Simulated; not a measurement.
# FePt3: the cost of one run

Method: DFT r2SCAN, scalar-relativistic, plane waves, PAW.

1 further run of the same task is left out (set aside as unsound or not needed). Runs told in other sessions of the task aren't counted.

## 1. The system as given

It takes space group Pm-3m (No. 221, cubic). The conventional cell has a = 4.014 Å, b = 4.014 Å, c = 4.014 Å, α = 90.00°, β = 90.00°, γ = 90.00°. In (site symmetry m-3m) is surrounded by 12 Pt at 2.84 Å. Around Pt (site symmetry 4/mmm) lie 4 In at 2.84 Å and 8 Pt at 2.84 Å.

As a file:

```
CELL_PARAMETERS angstrom
4.01424 0.00000 0.00000
0.00000 4.01424 0.00000
0.00000 0.00000 4.01424
ATOMIC_POSITIONS crystal
In 0.00000 0.00000 0.00000
Pt 0.50000 0.50000 0.00000
Pt 0.00000 0.50000 0.50000
Pt 0.50000 0.00000 0.50000
```

It is the result of an earlier relaxation at this level (volume 16.17 Å³/atom; gap on the mesh: none (metal)).

## 2. In → Fe: the starting cell

FePt3 starts from the relaxed positions of InPt3, with all lengths scaled by 0.988, a guess from tabulated radii. Atoms that may carry a moment start with parallel spins.

## 3. A first look at the start (FePt3)

File input.yaml:

```yaml
crystal:
  lattice:
    - [3.9647594547, 0.0, 0.0]
    - [0.0, 3.9647594547, 0.0]
    - [0.0, 0.0, 3.9647594547]
  atoms:
    - { symbol: Fe, position: [0.0, 0.0, 0.0], spin: 4.0 }
    - { symbol: Pt, position: [0.5, 0.5, 0.0] }
    - { symbol: Pt, position: [0.0, 0.5, 0.5] }
    - { symbol: Pt, position: [0.5, 0.0, 0.5] }
basis:
  ecutwfc: 500
kpoints:
  mp_grid: { grid: [4, 4, 4] }
hamiltonian:
  xc: r2scan
scf:
  occupations: { method: gaussian, width: 0.1 }
  lower_state_search: "off"
output:
  forces: true
  stress: true
  eigenvalues: true
  populations: true
magnetization:
  spin_polarized: true
```

Started as:

```console
$ dft run input.yaml --threads 1 --pin off --max-ram 2560MiB --backend cpu --events-out ev --progress --plain --runs-dir out
```

What time and memory should one allow on 1 thread of Arm Neoverse V1, shared host?

About 19 s, with a peak of 0.46 GiB.
